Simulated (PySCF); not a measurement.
# C2H2FNTe (SMILES FC1N=C1[TeH]) at 3 levels

Aim: a comparison of 3 runs (HF/3-21G, PBE0/def2-SVP, CCSD(T)/def2-SVP) of C2H2FNTe. The job is set up through a Python script.

The calculation is run with PySCF 2.14.0.

### Step 1. The system as given

The species is C2H2FNTe (7 atoms), meant as a singlet with charge 0. As SMILES, `FC1N=C1[TeH]`. The coordinates come from a PBE0-D4/def2-TZVP relaxation. This is one conformer, not always the lowest.

Bond lengths: F1–C2 1.359 Å, C2–N3 1.458 Å, C2–C4 1.427 Å, N3–C4 1.268 Å, C4–Te5 2.057 Å, C2–H6 1.085 Å, Te5–H7 1.656 Å. Some angles: F1–C2–N3 116.7°, F1–C2–C4 119.3°, N3–C2–C4 52.1°, C2–N3–C4 62.7°, C2–C4–N3 65.2°, C2–C4–Te5 154.7°, N3–C4–Te5 140.0°, F1–C2–H6 110.6°, N3–C2–H6 120.5°, C4–C2–H6 125.7°.

### Step 2. Energy and gradient at HF/3-21G (run 1)

Contents of input.xyz:

```xyz
7
C2H2FNTe
F     -0.161200    -1.994300     0.085000
C      0.342200    -0.829600     0.572900
N     -0.545200    -0.032900     1.412100
C     -0.302400     0.400600     0.245100
Te    -0.837400     1.944300    -1.004000
H      1.388900    -0.945600     0.833800
H      0.176300     1.389600    -2.190500
```

Contents of job.py:

```python
from pyscf import gto

system = gto.M(
    atom='input.xyz',
    basis='3-21g',
    verbose=4,
    max_memory=1860,
)

mf = system.RHF()
mf.conv_tol = 1e-10
mf.kernel()
if not mf.converged:
    mf = mf.newton().run(mf.mo_coeff, mf.mo_occ)

etot = mf.e_tot
print('E = %.10f Eh' % etot)
grad = mf.nuc_grad_method().kernel()
dip = mf.dip_moment()
pop, q = mf.mulliken_pop()
```

On the command line:

```console
$ OMP_NUM_THREADS=1 python job.py
```

What it wrote:

```text
PySCF version 2.14.0

[... 65 lines left out ...]
converged SCF energy = -6812.08186740047
[... 14 lines left out ...]
Dipole moment(X, Y, Z, Debye):  1.66550,  2.17602, -2.22400
[... 79 lines left out ...]
charge of    6H =     -0.11454
```

Wall time 8.4 s (1 thread of Intel Xeon at 2.50GHz (Skylake/Cascade Lake), shared host); peak memory 0.14 GiB.

### Step 3. Energy and gradient at PBE0/def2-SVP (core potential) (run 2)

Contents of run.py:

```python
import pyscf.grad
from pyscf import gto, dft

molecule = gto.M(
    atom=[
    ('F', (-0.161200, -1.994300, 0.085000)),
    ('C', (0.342200, -0.829600, 0.572900)),
    ('N', (-0.545200, -0.032900, 1.412100)),
    ('C', (-0.302400, 0.400600, 0.245100)),
    ('Te', (-0.837400, 1.944300, -1.004000)),
    ('H', (1.388900, -0.945600, 0.833800)),
    ('H', (0.176300, 1.389600, -2.190500)),
],
    verbose=4,
    basis='def2-svp',
    ecp={'Te': 'def2-svp'},
    max_memory=1860,
)

calc0 = dft.RKS(molecule, xc='pbe0')
calc0.conv_tol = 1e-10
calc0.grids.level = 5
calc0.kernel()
if not calc0.converged:
    calc0 = calc0.newton().run(calc0.mo_coeff, calc0.mo_occ)

etot = calc0.e_tot
print('Final energy', etot)
grad = calc0.Gradients().kernel()
dip = calc0.dip_moment()
pop, q = calc0.mulliken_pop()
```

On the command line:

```console
$ OMP_NUM_THREADS=1 python run.py
```

What it wrote:

```text
PySCF version 2.14.0

[... 82 lines left out ...]
converged SCF energy = -499.52552789489
Final energy -499.5255278948904
[... 14 lines left out ...]
Dipole moment(X, Y, Z, Debye):  1.14477,  2.14022, -2.08879
[... 100 lines left out ...]
charge of    6H =      0.03597
```

It took 64 s on 1 thread of Intel Xeon at 2.50GHz (Skylake/Cascade Lake), shared host; peak memory 0.9 GiB.

### Step 4. The energy at CCSD(T)/def2-SVP (core potential) (run 3)

Contents of input.py:

```python
from pyscf import gto, scf, cc

mol = gto.M(
    atom='''
F   -0.161200  -1.994300   0.085000
C    0.342200  -0.829600   0.572900
N   -0.545200  -0.032900   1.412100
C   -0.302400   0.400600   0.245100
Te  -0.837400   1.944300  -1.004000
H    1.388900  -0.945600   0.833800
H    0.176300   1.389600  -2.190500
''',
    ecp={'Te': 'def2-svp'},
    max_memory=1860,
    verbose=4,
    basis='def2-svp',
)

hf = scf.RHF(mol)
hf.conv_tol = 1e-10
hf.kernel()
if not hf.converged:
    hf = hf.newton().run(hf.mo_coeff, hf.mo_occ)

mycc = cc.CCSD(hf, frozen=8)
mycc.kernel()
e_t = mycc.ccsd_t()
e_final = mycc.e_tot + e_t
print('E(%s) = %.9f' % ('CCSD(T)', e_final))
dip = hf.dip_moment()
pop, q = hf.mulliken_pop()
```

On the command line:

```console
$ OMP_NUM_THREADS=1 python input.py
```

What it wrote:

```text
PySCF version 2.14.0

[... 71 lines left out ...]
converged SCF energy = -497.499489032217
[... 12 lines left out ...]
Init t2, MP2 energy = -498.2219355625  E_corr(MP2) -0.722446530282963
[... 13 lines left out ...]
CCSD converged
[... 3 lines left out ...]
Dipole moment(X, Y, Z, Debye):  1.39559,  2.39821, -2.18526
[... 100 lines left out ...]
charge of    6H =      0.00728
```

It took 82 s on 1 thread of Intel Xeon at 2.50GHz (Skylake/Cascade Lake), shared host; peak memory 0.59 GiB.

### Step 5. The series

| run | level | core potential | integration grid | energy (Eh) | dipole moment (D) of the reference | HOMO energy (eV) | LUMO energy (eV) | wall time |
| --- | --- | --- | --- | --- | --- | --- | --- | --- |
| 1 | HF/3-21G | – | – | -6812.081867 | 3.53 | -9.29 | 1.98 | 8.4 s |
| 2 | PBE0/def2-SVP (core potential) | def2-svp | 5 | -499.525528 | 3.20 | -7.10 | -1.29 | 64 s |
| 3 | CCSD(T)/def2-SVP (core potential) | def2-svp | – | -498.272992 | 3.53 | -9.38 | 1.91 | 82 s |

### Step 6. What came out

| quantity | value |
| --- | --- |
| run 3: total energy | -498.27299 Eh |
| run 3: dipole moment (Hartree–Fock density) | 3.53 D |
| run 3: HOMO energy (Hartree–Fock orbitals) | -9.38 eV |
| run 3: LUMO energy (Hartree–Fock orbitals) | 1.91 eV |
| run 3: HOMO–LUMO gap (Hartree–Fock orbitals) | 11.28 eV |
| run 3: correlation energy (8 core orbitals frozen) | -773.5 mEh |
| run 3: (T) correction | -26.33 mEh |
| run 3: T1 diagnostic | 0.012 |

**Reading.** Some runs of one species differ in core potentials or relativity; totals across that change don't compare. In run 1 relativity is left out where basis or elements ask for it. All runs together took 2.6 min, the longest 82 s.
